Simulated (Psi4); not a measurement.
**HF/3-21G run of AlF3 (SMILES F[Al](F)F)**

What is the vertical singlet–triplet gap of AlF3 at HF/3-21G? 

The results are computed with Psi4 1.11.

## 1. The molecule

The species is AlF3 (4 atoms), meant as a singlet with charge 0. As SMILES, `F[Al](F)F`. Geometry: relaxed at PBE0-D4/def2-TZVP.

Bond lengths: F1–Al2 1.629 Å, Al2–F3 1.629 Å, Al2–F4 1.629 Å. Angles: F1–Al2–F3 120.0°, F1–Al2–F4 120.0°, F3–Al2–F4 120.0°.

## 2. Energy and gradient at HF/3-21G

Contents of input.dat:

```
memory 2200 mb

molecule {
  0 1
  F
  Al 1 r2
  F 2 r3 1 a3
  F 2 r4 1 a4 3 d4

  r2 = 1.628959
  r3 = 1.62896
  a3 = 120.00107
  r4 = 1.628957
  a4 = 119.99909
  d4 = 179.99852
  symmetry c1
}

set {
  basis         3-21G
  puream        true
  e_convergence 1e-09
  d_convergence 1e-08
  scf_type      pk
}

energy_value, wavefunction = gradient('scf', return_wfn=True)
oeprop(wavefunction, 'LOWDIN_CHARGES', 'QUADRUPOLE', 'MULLIKEN_CHARGES')
print_variables()
```

Command:

```console
$ psi4 input.dat output.dat -n 1
```

output.dat, shortened:

```text
[...]
  Running in c1 symmetry.
[...]
  Nuclear repulsion =  159.600555430135813
[...]
  Multiplicity = 1
[...]
  Nalpha       = 20
  Nbeta        = 20
[...]
    Number of basis functions: 40
[...]
   @RHF iter   1:  -537.41531961901660   -1.38286e+00   1.42686e-02 DIIS/ADIIS
[...]
   @RHF iter   9:  -537.52325835582258   -3.18323e-12   4.48152e-09 DIIS
[...]
    Orbital Energies [Eh]
    ---------------------
    Doubly Occupied:
       1A    -58.156370     2A    -26.126736     3A    -26.126726
       4A    -26.126725     5A     -4.963076     6A     -3.269865
       7A     -3.268874     8A     -3.268874     9A     -1.553687
      10A     -1.538802    11A     -1.538801    12A     -0.697379
      13A     -0.651119    14A     -0.651118    15A     -0.642960
      16A     -0.614287    17A     -0.614287    18A     -0.608726
      19A     -0.608725    20A     -0.600648
[...]
  @RHF Final Energy:  -537.52325835582258
   => Energetics <=
    Nuclear Repulsion Energy =            159.6005554301358131
    One-Electron Energy =               -1070.9920540586149400
    Two-Electron Energy =                 373.8682402726564646
    Total Energy =                       -537.5232583558226906
[...]
  -Total Gradient:
     Atom            X                  Y                   Z
    ------   -----------------  -----------------  -----------------
       1        0.000000461112     0.000001416578    -0.001202893548
       2       -0.000001410176     0.000000322619     0.000000145575
       3        0.000000461100    -0.001042130274     0.000602717905
       4        0.000000487964     0.001040391078     0.000600030069
[...]
 Multipole Moments:
 ------------------------------------------------------------------------------------
     Multipole            Electronic (a.u.)      Nuclear  (a.u.)        Total (a.u.)
 ------------------------------------------------------------------------------------
 L = 1.  Multiply by 2.5417464519 to convert [e a0] to [Debye]
 Dipole X            :         -0.0000429           -0.0000034           -0.0000463
 Dipole Y            :         -0.0000330           -0.0000024           -0.0000354
 Dipole Z            :         -0.0000045           -0.0000003           -0.0000048
 Magnitude           :                                                    0.0000584
 L = 2.  Multiply by 1.3450342976 to convert [e a0^2] to [Debye ang]
 Quadrupole XX       :        -14.4906107            0.0000000          -14.4906107
 Quadrupole XY       :         -0.0017728            0.0016522           -0.0001206
[...]
  Mulliken Charges: (a.u.)
   Center  Symbol    Alpha    Beta     Spin     Total
       1     F     4.78376  4.78376  0.00000 -0.56751
       2    AL     5.64873  5.64873  0.00000  1.70254
       3     F     4.78376  4.78376  0.00000 -0.56751
       4     F     4.78376  4.78376  0.00000 -0.56751
   Total alpha = 20.00000, Total beta = 20.00000, Total charge = -0.00000
  Lowdin Charges: (a.u.)
   Center  Symbol    Alpha    Beta     Spin     Total
       1     F     4.70627  4.70627  0.00000 -0.41255
       2    AL     5.88118  5.88118  0.00000  1.23764
[...]
```

Wall time 5.1 s (1 thread of Intel Xeon at 2.50GHz (Skylake/Cascade Lake), shared host); peak memory 0.18 GiB.

## 3. The triplet

Contents of run.py:

```python
import psi4

psi4.set_memory(2200000000)
psi4.set_num_threads(1)
psi4.core.set_output_file('psi4.out', False)

molecule = psi4.geometry("""
0 3
F      0.859410    -0.722590     1.180170
Al     0.000000    -0.000010     0.000000
F     -1.440740    -0.612530    -0.450110
F      0.581330     1.335130    -0.730040
units angstrom
symmetry c1
no_reorient
no_com
""")

options = {'reference': 'uhf', 'puream': True, 'e_convergence': 1e-09, 'd_convergence': 1e-08, 'scf_type': 'pk', 'maxiter': 100}
psi4.set_options(options)

e_tot = psi4.gradient('hf/3-21G')
print('gradient / Eh bohr^-1')
print(e_tot.np.round(6))
for k, v in sorted(psi4.core.scalar_variables().items()):
    print(f'{k:45s} {v:18.10f}')
```

Command:

```console
$ python run.py
```

psi4.out, shortened:

```text
[...]
  Running in c1 symmetry.
[...]
  Nuclear repulsion =  159.600526153884999
[...]
  Multiplicity = 3
[...]
  Nalpha       = 21
  Nbeta        = 19
[...]
    Number of basis functions: 40
[...]
   @UHF iter   1:  -537.09960521427229   -1.06714e+00   8.10362e-03 DIIS/ADIIS
[...]
   @UHF iter  15:  -537.14720923844970   -9.20863e-12   7.86161e-09 DIIS
[...]
   @S^2 Observed:                2.029540257E+00
[...]
  @UHF Final Energy:  -537.14720923844970
   => Energetics <=
    Nuclear Repulsion Energy =            159.6005261538849993
    One-Electron Energy =               -1068.7857303019561641
    Two-Electron Energy =                 372.0379949096214887
    Total Energy =                       -537.1472092384497046
  UHF NO Occupations:
  HONO-2 :   19  A 1.9929607
  HONO-1 :   20  A 1.0000000
[...]
 Multipole Moments:
 ------------------------------------------------------------------------------------
     Multipole            Electronic (a.u.)      Nuclear  (a.u.)        Total (a.u.)
 ------------------------------------------------------------------------------------
 L = 1.  Multiply by 2.5417464519 to convert [e a0] to [Debye]
 Dipole X            :         -0.0001713            0.0000000           -0.0001713
 Dipole Y            :          0.0003323           -0.0000756            0.0002567
 Dipole Z            :         -0.0000568            0.0003402            0.0002834
 Magnitude           :                                                    0.0004190
[...]
  -Total Gradient:
     Atom            X                  Y                   Z
    ------   -----------------  -----------------  -----------------
       1       -0.031602268092     0.026567463043    -0.043409017420
       2       -0.000011286303     0.000020822219     0.000020470990
       3        0.052988936459     0.022519754323     0.016546872772
       4       -0.021375382064    -0.049108039587     0.026841673658
[...]
```

On the terminal:

```text
gradient / Eh bohr^-1
[[-3.1602e-02  2.6567e-02 -4.3409e-02]
 [-1.1000e-05  2.1000e-05  2.0000e-05]
 [ 5.2989e-02  2.2520e-02  1.6547e-02]
 [-2.1375e-02 -4.9108e-02  2.6842e-02]]
CURRENT ENERGY                                   -537.1472092384
CURRENT REFERENCE ENERGY                         -537.1472092384
DD SOLVATION ENERGY                                 0.0000000000
HF KINETIC ENERGY                                 536.4821410146
HF POTENTIAL ENERGY                             -1073.6293502530
HF TOTAL ENERGY                                  -537.1472092384
HF VIRIAL RATIO                                     2.0012396838
NUCLEAR REPULSION ENERGY                          159.6005261539
ONE-ELECTRON ENERGY                             -1068.7857303020
PCM POLARIZATION ENERGY                             0.0000000000
PE ENERGY                                           0.0000000000
SCF ITERATION ENERGY                             -537.1472092384
SCF ITERATIONS                                     15.0000000000
SCF TOTAL ENERGY                                 -537.1472092384
TWO-ELECTRON ENERGY                               372.0379949096
```

It took 5.7 s on 1 thread of Intel Xeon at 2.50GHz (Skylake/Cascade Lake), shared host; peak memory 0.18 GiB.

## 4. What came out

At HF/3-21G:

```
                                        quantity          value
                           singlet: total energy  -537.52326 Eh
                          singlet: dipole moment         0.00 D
                            singlet: HOMO energy      -16.34 eV
                            singlet: LUMO energy        2.17 eV
                          singlet: HOMO–LUMO gap       18.51 eV
               singlet: largest force on an atom     0.062 eV/Å
                           triplet: total energy  -537.14721 Eh
                          triplet: dipole moment         0.00 D
     triplet: HOMO energy (highest over α and β)       -5.19 eV
                                   triplet: ⟨S²⟩          2.030
               triplet: largest force on an atom     3.081 eV/Å
vertical energy of the triplet above the singlet      10.233 eV
```

What this shows: At this shape the triplet lies 10.23 eV (987 kJ/mol) above the singlet.
